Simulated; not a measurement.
# YLuAs2: how the settings move a single-point run

Aim: see which settings change the result for YLuAs2, by how much, and at what cost. The cell is built on a prototype (ordering on rocksalt) and needn't be the phase found in nature.

Computed with an electronic-structure code (reference: DFT, PBE, plane waves, PAW, unless a step's input says otherwise).

1 further run of the same task is left out (for a known fault of the program).

## Step 1: The system as given

It takes space group P4/mmm (No. 123, tetragonal). Conventional cell: a = 4.069 Å, b = 4.069 Å, c = 5.749 Å, α = 90.00°, β = 90.00°, γ = 90.00°. Y (site symmetry 4/mmm) has 6 As at 2.87 to 2.88 Å as nearest neighbours. Around As (site symmetry 4/mmm) lie 2 Y at 2.87 Å and 4 Lu at 2.88 Å. Around Lu (site symmetry 4/mmm) lie 6 As at 2.87 to 2.88 Å. As (site symmetry 4/mmm) is surrounded by 2 Lu at 2.87 Å and 4 Y at 2.88 Å.

As a file:

```xyz
4
Lattice="4.0693 0.0000 0.0000 0.0000 4.0693 0.0000 0.0000 0.0000 5.7491" Properties=species:S:1:pos:R:3 pbc="T T T"
Y     0.0000    0.0000    0.0000
As    0.0000    0.0000    2.8745
Lu    2.0346    2.0346    2.8745
As    2.0346    2.0346    0.0000
```

## Step 2: Baseline

Input file input.yaml:

```yaml
crystal:
  lattice:
    - [4.0692512279, 0.0, 0.0]
    - [0.0, 4.0692512279, 0.0]
    - [0.0, 0.0, 5.7490900603]
  atoms:
    - { symbol: "Y", position: [0.0, 0.0, 0.0] }
    - { symbol: As, position: [0.0, 0.0, 0.5] }
    - { symbol: Lu, position: [0.5, 0.5, 0.5] }
    - { symbol: As, position: [0.5, 0.5, 0.0] }
kpoints:
  mp_grid: { grid: [4, 4, 4] }
hamiltonian:
  xc: pbe
scf:
  occupations: { method: fermi_dirac, width: 0.02 }
  n_extra_bands: 5
output:
  forces: true
  stress: true
  eigenvalues: true
```

Launch:

```bash
> dft run input.yaml --threads 4 --pin off --max-ram 3686MiB --backend cpu --events-out ev --progress --plain --runs-dir out
```

## Step 3: Variant: ecutwfc 250

input.yaml, as its differences from that of step 2:

```diff
@@ -21 +21,3 @@
   eigenvalues: true
+basis:
+  ecutwfc: 250
```

## Step 4: Changing settings: occupations.method methfessel_paxton, occupations.width 0.05

input.yaml, as its differences from that of step 2:

```diff
@@ -15,3 +15,3 @@
 scf:
-  occupations: { method: fermi_dirac, width: 0.02 }
+  occupations: { method: methfessel_paxton, width: 0.05 }
   n_extra_bands: 5
```

## Step 5: Changing settings: mp_grid.grid [2, 2, 2]

input.yaml, as its differences from that of step 2:

```diff
@@ -11,3 +11,3 @@
 kpoints:
-  mp_grid: { grid: [4, 4, 4] }
+  mp_grid: { grid: [2, 2, 2] }
 hamiltonian:
```

## Step 6: Variant: mixing.beta 0.05

input.yaml, as its differences from that of step 2:

```diff
@@ -17,2 +17,4 @@
   n_extra_bands: 5
+  mixing: { beta: 0.05 }
+  max_iter: 94
 output:
```

## Step 7: Variant: mp_grid.grid [8, 8, 1]

input.yaml, as its differences from that of step 2:

```diff
@@ -11,3 +11,3 @@
 kpoints:
-  mp_grid: { grid: [4, 4, 4] }
+  mp_grid: { grid: [8, 8, 1] }
 hamiltonian:
```

## Step 8: Changing settings: n_extra_bands 24

input.yaml, as its differences from that of step 2:

```diff
@@ -16,3 +16,3 @@
   occupations: { method: fermi_dirac, width: 0.02 }
-  n_extra_bands: 5
+  n_extra_bands: 24
 output:
```

**Question.** What will these runs give? Wanted: for each run, ending; energy change; pressure; gap; force.

The runs gave:

| run | ending | energy change | pressure (GPa) | gap (eV) | force (eV/Å) | cycles | time |
| --- | --- | --- | --- | --- | --- | --- | --- |
| reference | converged | 0 | 0.2 | 0.00 | 0.00 | 8 | 2.9 s |
| 1: ecutwfc 250 | converged | +562.8 meV/atom | 1.0 | 0.00 | 0.00 | 8 | 1.5 s |
| 2: occupations.method methfessel_paxton, occupations.width 0.05 | converged | 0.0 meV/atom (σ→0) | 0.2 | 0.00 | 0.00 | 8 | 3 s |
| 3: mp_grid.grid [2, 2, 2] | converged | +250.2 meV/atom | 0.3 | 0.00 | 0.00 | 9 | 1.5 s |
| 4: mixing.beta 0.05 | converged | 0.0 meV/atom | 0.2 | 0.00 | 0.00 | 12 | 3.3 s |
| 5: mp_grid.grid [8, 8, 1] | converged | +736.6 meV/atom | 5.6 | 0.00 | 0.00 | 10 | 2.9 s |
| 6: n_extra_bands 24 | converged | 0.0 meV/atom | 0.2 | 0.00 | 0.00 | 7 | 3.8 s |

Residual by cycle in the longest SCF loop of each run; runs are numbered as in the table. The quantity is the density residual dr2, in eV.

```
cycle  reference    run 1    run 2   run 3    run 4    run 5    run 6
    1    0.00275   0.0184  0.00276  0.0421  0.00275    0.244  0.00279
    2     8.5e-4   0.0666   8.5e-4  0.0152  0.00264   0.0979   4.5e-4
    3     1.8e-4   0.0101   1.8e-4  8.2e-4  0.00205   0.0111   1.0e-4
    4     2.4e-5  0.00111   2.4e-5  2.1e-4  0.00165  0.00206   2.3e-5
    5     2.1e-6   6.5e-5   2.0e-6  4.5e-5   6.3e-4   3.3e-4   8.0e-7
    6     2.8e-7   5.3e-6   2.8e-7  3.1e-6   4.4e-5   5.6e-5   7.8e-8
    7     3.6e-8   9.9e-8   3.7e-8  3.5e-7   1.2e-5   8.9e-6   5.1e-9
    8     2.0e-9   1.0e-8   2.1e-9  4.8e-8   7.5e-6   2.6e-7        -
    9          -        -        -  8.7e-9   5.1e-6   3.8e-8        -
   10          -        -        -       -   2.1e-6   3.7e-9        -
   11          -        -        -       -   3.5e-7        -        -
   12          -        -        -       -   3.5e-8        -        -
```

What this shows: Run 1 ran under the cutoff that the potentials recommend, as the log warns, so basis error is mixed into its values, and swamps them where the cutoff is far short. Of the variants the dearest is «n_extra_bands 24» (3.8 s), the cheapest «mp_grid.grid [2, 2, 2]» (1.5 s), on a shared host.

Timing: 7 timed runs behind this (inputs of 4 atoms) needed 1.5 to 3.8 s of wall time each (median 2.9 s), on 4 threads of Arm Neoverse N1. For example: PBE single point, 2.9 s. The machines were shared, so the times are rough. The program was a development build.
